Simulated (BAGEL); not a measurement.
**CH4F2Ge (SMILES F[CH2][GeH2][F]) at HF/3-21G (density fitting with qzvpp-jkfit)**

What is the vertical ionisation energy of CH4F2Ge at HF/3-21G (density fitting with qzvpp-jkfit)? 

Program for the calculation: BAGEL 1.2.2.

## 1. The molecule

CH4F2Ge has 8 atoms, charge 0, and is taken as a singlet. As SMILES, `F[CH2][GeH2][F]`. The shape comes from GFN2-xTB, which is rough for such elements, and wasn't checked as a minimum. This is one conformer, not always the lowest.

Bond lengths: F1–C2 1.376 Å, C2–Ge3 1.998 Å, Ge3–F4 1.747 Å, C2–H5 1.091 Å, C2–H6 1.093 Å, Ge3–H7 1.505 Å, Ge3–H8 1.498 Å. Some angles: F1–C2–Ge3 107.9°, C2–Ge3–F4 104.0°, F1–C2–H5 107.0°, F1–C2–H6 107.3°, Ge3–C2–H5 113.6°, Ge3–C2–H6 111.2°, C2–Ge3–H7 116.6°, C2–Ge3–H8 113.7°, F4–Ge3–H7 101.7°, F4–Ge3–H8 103.0°.

## 2. A single-point energy at HF/3-21G (density fitting with qzvpp-jkfit)

The input, calc.json:

```json
{ "bagel" : [

{
  "title" : "molecule",
  "basis" : "3-21g",
  "df_basis" : "qzvpp-jkfit",
  "angstrom" : "true",
  "geometry" : [
    { "atom" : "F", "xyz" : [   -1.506390,    1.247670,    0.108630 ] },
    { "atom" : "C", "xyz" : [   -0.162690,    1.040910,   -0.102120 ] },
    { "atom" : "Ge", "xyz" : [    0.223870,   -0.887940,    0.245570 ] },
    { "atom" : "F", "xyz" : [    0.418160,   -1.574310,   -1.349680 ] },
    { "atom" : "H", "xyz" : [    0.372460,    1.721220,    0.562600 ] },
    { "atom" : "H", "xyz" : [    0.047660,    1.304340,   -1.141870 ] },
    { "atom" : "H", "xyz" : [    1.551580,   -1.206050,    0.878900 ] },
    { "atom" : "H", "xyz" : [   -0.944650,   -1.645850,    0.797990 ] }
  ]
},
{
  "title" : "hf"
},
{
  "title" : "print",
  "file" : "orbitals.molden",
  "orbitals" : "true"
}

]}
```

On the command line:

```
$ BAGEL_NUM_THREADS=1 BAGEL calc.json > calc.out
```

What it wrote:

```text
* using 1 threads per process

  ===============================================================
  ===============================================================

  *** Geometry ***

  { "atom" : "F", "xyz" : [     -2.846665,      2.357755,      0.205281 ] },
  { "atom" : "C", "xyz" : [     -0.307440,      1.967035,     -0.192979 ] },
  { "atom" : "Ge", "xyz" : [      0.423053,     -1.677963,      0.464060 ] },
  { "atom" : "F", "xyz" : [      0.790208,     -2.975015,     -2.550526 ] },
  { "atom" : "H", "xyz" : [      0.703847,      3.252634,      1.063160 ] },
  { "atom" : "H", "xyz" : [      0.090064,      2.464845,     -2.157822 ] },
  { "atom" : "H", "xyz" : [      2.932061,     -2.279104,      1.660880 ] },
  { "atom" : "H", "xyz" : [     -1.785130,     -3.110206,      1.507983 ] },

  Number of auxiliary basis functions:      567

  Since a DF basis is specified, we compute 2- and 3-index integrals:
    o Being stored without compression. Storage requirement is 0.015 GB

  Number of basis functions:       57
  Number of electrons      :       60

    * METHOD: MOLECULE                             0.23

  *** RHF ***

  === Nuclear Repulsion ===
   294.1856670841

      * DIIS with orbital gradients will be used.

  === RHF iteration (3-21g) ===
      0      -2302.98314238          0.02333460           0.06
      1      -2303.09700268          0.01388100           0.06
      2      -2303.14091953          0.00126418           0.06
      3      -2303.14171520          0.00032050           0.06
      4      -2303.14175632          0.00010831           0.06
      5      -2303.14176362          0.00002841           0.06
      6      -2303.14176401          0.00001096           0.06
      7      -2303.14176406          0.00000146           0.06
      8      -2303.14176406          0.00000026           0.06
      9      -2303.14176406          0.00000010           0.06
     10      -2303.14176406          0.00000004           0.06
     11      -2303.14176406          0.00000001           0.06
     12      -2303.14176406          0.00000000           0.06
    * SCF iteration converged.

    * Permanent dipole moment:
           (   -0.661062,    -0.402713,    -0.878804) a.u.

    * METHOD: HF                                   0.94

    * METHOD: PRINT                                0.01

  ===============================================================
```

Wall time 1.4 s (1 thread of Arm Neoverse V2, shared host); peak memory 0.1 GiB.

## 3. The doublet cation, same level

The input, job.json:

```json
{ "bagel": [

{
  "title": "molecule",
  "basis": "3-21g",
  "df_basis": "qzvpp-jkfit",
  "angstrom": true,
  "geometry": [
    { "atom": "F", "xyz": [      -1.506390,       1.247670,       0.108630 ] },
    { "atom": "C", "xyz": [      -0.162690,       1.040910,      -0.102120 ] },
    { "atom": "Ge", "xyz": [       0.223870,      -0.887940,       0.245570 ] },
    { "atom": "F", "xyz": [       0.418160,      -1.574310,      -1.349680 ] },
    { "atom": "H", "xyz": [       0.372460,       1.721220,       0.562600 ] },
    { "atom": "H", "xyz": [       0.047660,       1.304340,      -1.141870 ] },
    { "atom": "H", "xyz": [       1.551580,      -1.206050,       0.878900 ] },
    { "atom": "H", "xyz": [      -0.944650,      -1.645850,       0.797990 ] }
  ]
},

{ "title": "uhf", "charge": 1, "nopen": 1 },

{ "title": "print", "file": "orbitals.molden", "orbitals": true }

]}
```

On the command line:

```
$ BAGEL_NUM_THREADS=1 BAGEL job.json > job.out
```

What it wrote:

```text
* using 1 threads per process

  ===============================================================
  ===============================================================

  *** Geometry ***

  { "atom" : "F", "xyz" : [     -2.846665,      2.357755,      0.205281 ] },
  { "atom" : "C", "xyz" : [     -0.307440,      1.967035,     -0.192979 ] },
  { "atom" : "Ge", "xyz" : [      0.423053,     -1.677963,      0.464060 ] },
  { "atom" : "F", "xyz" : [      0.790208,     -2.975015,     -2.550526 ] },
  { "atom" : "H", "xyz" : [      0.703847,      3.252634,      1.063160 ] },
  { "atom" : "H", "xyz" : [      0.090064,      2.464845,     -2.157822 ] },
  { "atom" : "H", "xyz" : [      2.932061,     -2.279104,      1.660880 ] },
  { "atom" : "H", "xyz" : [     -1.785130,     -3.110206,      1.507983 ] },

  Number of auxiliary basis functions:      567

  Since a DF basis is specified, we compute 2- and 3-index integrals:
    o Being stored without compression. Storage requirement is 0.015 GB

  Number of basis functions:       57
  Number of electrons      :       60

    * METHOD: MOLECULE                             0.22

  *** Open-shell HF ***

  === Nuclear Repulsion ===
   294.1856670841

      * DIIS with orbital gradients will be used.

  === UHF iteration (3-21g) ===
      0      -2302.51375334          0.05140252           0.11
      1      -2302.64423615          0.03977444           0.11
      2      -2302.69551688          0.02724274           0.11
      3      -2302.73715330          0.00148253           0.11
      4      -2302.73787436          0.00076181           0.11
      5      -2302.73815191          0.00054067           0.11
      6      -2302.73831506          0.00031977           0.11
      7      -2302.73840920          0.00024739           0.11
      8      -2302.73846381          0.00015995           0.11
      9      -2302.73849718          0.00008657           0.11
     10      -2302.73850803          0.00004292           0.11
     11      -2302.73850984          0.00002345           0.11
     12      -2302.73851045          0.00001646           0.11
     13      -2302.73851074          0.00000657           0.11
     14      -2302.73851080          0.00000340           0.11
     15      -2302.73851081          0.00000216           0.11
     16      -2302.73851082          0.00000133           0.11
     17      -2302.73851082          0.00000087           0.11
     18      -2302.73851082          0.00000055           0.11
     19      -2302.73851083          0.00000028           0.11
     20      -2302.73851083          0.00000013           0.11
     21      -2302.73851083          0.00000009           0.11
     22      -2302.73851083          0.00000006           0.11
     23      -2302.73851083          0.00000004           0.11
     24      -2302.73851083          0.00000003           0.11
     25      -2302.73851083          0.00000002           0.11
     26      -2302.73851083          0.00000001           0.11
     27      -2302.73851083          0.00000001           0.11
    * SCF iteration converged.

    * S^2 (UHF) is 0.7606

    * Permanent dipole moment:
           (   -0.537703,    -1.602808,    -1.077610) a.u.

    * METHOD: UHF                                  3.14

    * METHOD: PRINT                                0.01

  ===============================================================
```

Wall time 3.6 s (1 thread of Arm Neoverse V2, shared host); peak memory 0.1 GiB.

## 4. What came out

At HF/3-21G (density fitting with qzvpp-jkfit):

| quantity | value |
| --- | --- |
| singlet CH4F2Ge: total energy | -2303.14176 Eh |
| singlet CH4F2Ge: dipole moment | 2.98 D |
| singlet CH4F2Ge: HOMO energy | -12.04 eV |
| singlet CH4F2Ge: LUMO energy | 3.52 eV |
| singlet CH4F2Ge: HOMO–LUMO gap | 15.56 eV |
| doublet cation: total energy | -2302.73851 Eh |
| doublet cation: ⟨S²⟩ | 0.761 |
| vertical ionisation energy (to the doublet cation) | 10.973 eV |

What this shows: The vertical ionisation energy comes to 10.97 eV (253 kcal/mol). The negative HOMO energy of the first species, 12.04 eV, lies 1.06 eV above that difference.
